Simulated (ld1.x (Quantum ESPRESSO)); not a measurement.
# An ultrasoft potential for W, from input to tests

Task: generate the file, and judge it by its errors in other configurations, its logarithmic derivatives, its ghosts and its cutoff.

The numbers are computed with ld1.x (Quantum ESPRESSO) 7.5 (LDA (PW92), scalar-relativistic, spin-unpolarised reference atom).

### 1 The design

The settings as typed:

* element: tungsten (W, Z = 74)
* type: ultrasoft
* frozen core: [Kr] 4d10 4f14
* valence charge: 14
* reference configuration: 5s2 5p6 5d4.5 6s1.5 6p0
* partial waves: 5s (bound): rcut 1.55, rcutus 1.65 bohr; 6s (bound): rcut 1.55, rcutus 1.65 bohr; 5p (bound): rcut 1.65, rcutus 1.75 bohr; 6p (bound, empty): rcut 1.65, rcutus 1.75 bohr; 5d (bound): rcut 2.45, rcutus 2.80 bohr; 5d channel at 1.2 Ry: rcut 2.45, rcutus 2.80 bohr
* local potential: all-electron potential smoothed inside 2.50 bohr (lloc = -2)
* core correction: Bessel-smoothed model core, default radius (core density twice the valence density)
* augmentation charge: built from norm-conserving waves at rcut, not smoothed further

### 2 The generation run

Input file W.in:

```
 &input
   title='W', zed=74., rel=1, dft='PW', iswitch=3,
   config='[Xe] 4f14 5d4.5 6s1.5 6p0',
   nld=3, rlderiv=3.05, eminld=-8.0, emaxld=5.0, deld=0.04
 /
 &inputp
   pseudotype=3, tm=.true., lloc=-2, rcloc=2.50,
   nlcc=.true., new_core_ps=.true.,
   file_pseudopw='W.UPF', file_wfcaegen='ae.wfc', file_wfcncgen='nc.wfc', file_beta='beta', file_chi='chi', file_wfcusgen='us.wfc'
 /
6
5S  1  0   2.00   0.00  1.55  1.65  0.0
6S  2  0   1.50   0.00  1.55  1.65  0.0
5P  2  1   6.00   0.00  1.65  1.75  0.0
6P  3  1   0.00   0.00  1.65  1.75  0.0
5D  3  2   4.50   0.00  2.45  2.80  0.0
5D  3  2   0.00   1.20  2.45  2.80  0.0
 &test
   configts(1)='5s2 5p6 5d4.5 6s1.5 6p0'
 /
```

Started as:

```bash
ld1.x < W.in > W.out
```

The output, W.out (without the banner and most projector matrices):

```text
     Program LD1 v.7.5
     --------------------------- All-electron run ----------------------------

     W
     scalar relativistic calculation

     atomic number is 74.00
     dft =PW   lsd =0 sic =0 latt =0  beta=0.20 tr2=1.0E-14
     Exchange-correlation= PW
                           (   1   4   0   0   0   0   0)
     mesh =1273 r(mesh) =  99.08072 a.u. xmin = -7.00 dx = 0.01250
     1 Ry =  13.60569312 eV, c = 137.03599908

     n l     nl                  e(Ry)          e(Ha)          e(eV)
     1 0     1S 1( 2.00)     -5103.6512     -2551.8256    -69438.7122
     2 0     2S 1( 2.00)      -880.9021      -440.4510    -11985.2834
     2 1     2P 1( 6.00)      -770.6473      -385.3236    -10485.1901
     3 0     3S 1( 2.00)      -202.7826      -101.3913     -2758.9977
     3 1     3P 1( 6.00)      -170.1387       -85.0693     -2314.8544
     4 0     4S 1( 2.00)       -41.7238       -20.8619      -567.6811
     4 1     4P 1( 6.00)       -31.0116       -15.5058      -421.9347
     3 2     3D 1(10.00)      -132.5342       -66.2671     -1803.2202
     5 0     5S 1( 2.00)        -5.7542        -2.8771       -78.2905
     5 1     5P 1( 6.00)        -3.1196        -1.5598       -42.4444
     4 2     4D 1(10.00)       -17.4356        -8.7178      -237.2240
     4 3     4F 1(14.00)        -2.3839        -1.1919       -32.4340
     5 2     5D 1( 4.50)        -0.2987        -0.1493        -4.0638
     6 0     6S 1( 1.50)        -0.4129        -0.2064        -5.6177
     6 1     6P 1( 0.00)        -0.0990        -0.0495        -1.3470

     final scf error:  4.1E-15 reached in  27 iterations

     Etot =  -32266.138586 Ry,  -16133.069293 Ha, -439003.179866 eV

     Ekin =   35550.431697 Ry,   17775.215849 Ha,  483688.264064 eV
     Encl =  -79807.027860 Ry,  -39903.513930 Ha,-1085829.930122 eV
     Eh   =   12617.115314 Ry,    6308.557657 Ha,  171664.599066 eV
     Exc  =    -626.657738 Ry,    -313.328869 Ha,   -8526.112874 eV

     normalization and overlap integrals

     s(1S/1S) =  1.000000  <r> =   0.0184  <r2> =    0.0005  r(max) =   0.0115
     s(2S/2S) =  1.000000  <r> =   0.0776  <r2> =    0.0071  r(max) =   0.0661
     s(2P/2P) =  1.000000  <r> =   0.0695  <r2> =    0.0059  r(max) =   0.0541
     s(3S/3S) =  1.000000  <r> =   0.2012  <r2> =    0.0463  r(max) =   0.1865
     s(3P/3P) =  1.000000  <r> =   0.2014  <r2> =    0.0470  r(max) =   0.1842
     s(4S/4S) =  1.000000  <r> =   0.4498  <r2> =    0.2284  r(max) =   0.4204
     s(4P/4P) =  1.000000  <r> =   0.4783  <r2> =    0.2603  r(max) =   0.4419
     s(3D/3D) =  1.000000  <r> =   0.1824  <r2> =    0.0390  r(max) =   0.1490
     s(5S/5S) =  1.000000  <r> =   1.0671  <r2> =    1.2805  r(max) =   0.9593
     s(5P/5P) =  1.000000  <r> =   1.2519  <r2> =    1.7806  r(max) =   1.0870
     s(4D/4D) =  1.000000  <r> =   0.5116  <r2> =    0.3034  r(max) =   0.4531
     s(4F/4F) =  1.000000  <r> =   0.6080  <r2> =    0.4651  r(max) =   0.4257
     s(5D/5D) =  1.000000  <r> =   2.1250  <r2> =    5.5792  r(max) =   1.5045
     s(6S/6S) =  1.000000  <r> =   3.2057  <r2> =   11.7552  r(max) =   2.6736
     s(6P/6P) =  1.000000  <r> =   4.8454  <r2> =   27.5582  r(max) =   3.8418

     ------------------------ End of All-electron run ------------------------

     --------------------- Generating US pseudopotential ---------------------

      Generating local potential from pseudized AE potential:
      Matching radius rcloc =   2.5000
      Enforcing V''(0)=0 (lloc=-2)

      Local pseudo, rcloc= 2.512 Estimated cut-off energy=     5.13 Ry

      Computing core charge for nlcc:

       r > 0.86 : true rho core
      Core charge pseudized with two Bessel functions
      Integrated core pseudo-charge :  28.19

      Wfc   5S  rcut= 1.562  Using Troullier-Martins method
      Wfc-us  5S rcutus= 1.642  Estimated cut-off energy=    20.28 Ry

      Wfc   6S  rcut= 1.562  Using Troullier-Martins method
      Wfc-us  6S rcutus= 1.642  Estimated cut-off energy=    40.34 Ry

      Wfc   5P  rcut= 1.642  Using Troullier-Martins method
      Wfc-us  5P rcutus= 1.770  Estimated cut-off energy=    26.75 Ry

      Wfc   6P  rcut= 1.642  Using Troullier-Martins method
      Wfc-us  6P rcutus= 1.770  Estimated cut-off energy=    47.05 Ry

      Wfc   5D  rcut= 2.450  Using Troullier-Martins method
      Wfc-us  5D rcutus= 2.776  Estimated cut-off energy=    15.15 Ry

      Wfc   5D  rcut= 2.450  Using Troullier-Martins method
      Wfc-us  5D rcutus= 2.776  Estimated cut-off energy=    27.87 Ry

     ------------------- End of pseudopotential generation -------------------

     [... the all-electron block is printed once more ...]


     Computing logarithmic derivative in   3.04867

       Warning: n=1, l=0 expected 0 nodes, found 1
       Setting wfc to zero for this iteration
       (This warning will only be printed once per wavefunction)

       Warning: n=2, l=1 expected 0 nodes, found 1
       Setting wfc to zero for this iteration
       (This warning will only be printed once per wavefunction)

     Computing logarithmic derivative in   3.04867
     Computing the partial wave expansion
     R is outside the sphere for l=    0 j= 0.00
     R is outside the sphere for l=    0 j= 0.00
     R is outside the sphere for l=    1 j= 0.00
     R is outside the sphere for l=    1 j= 0.00
     R is outside the sphere for l=    2 j= 0.00
     R is outside the sphere for l=    2 j= 0.00

     ---------------------- Testing the pseudopotential ----------------------

     W
     scalar relativistic calculation

     atomic number is 74.00   valence charge is 14.00
     dft =PW   lsd =0 sic =0 latt =0  beta=0.20 tr2=1.0E-14
     mesh =1273 r(mesh) =  99.08072 xmin = -7.00 dx = 0.01250

     n l     nl             e AE (Ry)        e PS (Ry)    De AE-PS (Ry)
     1 0     5S   1( 2.00)       -5.75424       -5.89074        0.13650  !
     2 1     5P   1( 6.00)       -3.11961       -3.23980        0.12019  !
     3 2     5D   1( 4.50)       -0.29868       -0.38695        0.08826  !
     2 0     6S   1( 1.50)       -0.41289       -0.31231       -0.10058  !
     3 1     6P   1( 0.00)       -0.09901       -0.09871       -0.00030

     eps = 6.9E-15  iter = 24

     Etot =  -32266.138586 Ry,  -16133.069293 Ha, -439003.179866 eV
     Etotps =  -239.478486 Ry,    -119.739243 Ha,   -3258.270796 eV

     Ekin =      41.554807 Ry,      20.777404 Ha,     565.381957 eV
     Encl =    -223.124939 Ry,    -111.562469 Ha,   -3035.769446 eV
     Ehrt =     106.851455 Ry,      53.425727 Ha,    1453.788100 eV
     Ecxc =    -123.008647 Ry,     -61.504324 Ha,   -1673.617904 eV
     (Ecc =    -102.039498 Ry,     -51.019749 Ha,   -1388.318098 eV)
     Epseu=     -41.751162 Ry,     -20.875581 Ha,    -568.053502 eV

     ---------------------- End of pseudopotential test ----------------------
```

It took 2.3 s on 1 thread of Neoverse-V2, shared host. This counts the later configuration tests of the new file too.

All-electron and pseudo partial waves u(r) = r·R(r), from the program's wave files:

```csv
r (bohr),5d AE,5d PS
0.140,0.1901,0.0010
0.280,-0.1974,0.0082
0.420,-0.3103,0.0266
0.560,-0.1319,0.0597
0.700,0.1226,0.1088
0.840,0.3486,0.1726
0.980,0.5166,0.2476
1.120,0.6277,0.3285
1.260,0.6926,0.4091
1.400,0.7229,0.4829
1.540,0.7288,0.5443
1.680,0.7180,0.5892
1.820,0.6962,0.6155
1.960,0.6676,0.6233
2.100,0.6351,0.6148
2.240,0.6006,0.5937
2.380,0.5656,0.5643
2.520,0.5308,0.5309
2.660,0.4969,0.4969
2.800,0.4642,0.4642
2.940,0.4330,0.4330
3.080,0.4034,0.4034
3.220,0.3754,0.3754
3.360,0.3490,0.3490
3.500,0.3243,0.3243
3.640,0.3011,0.3011
```

(Part 1 of 2 ends here.)
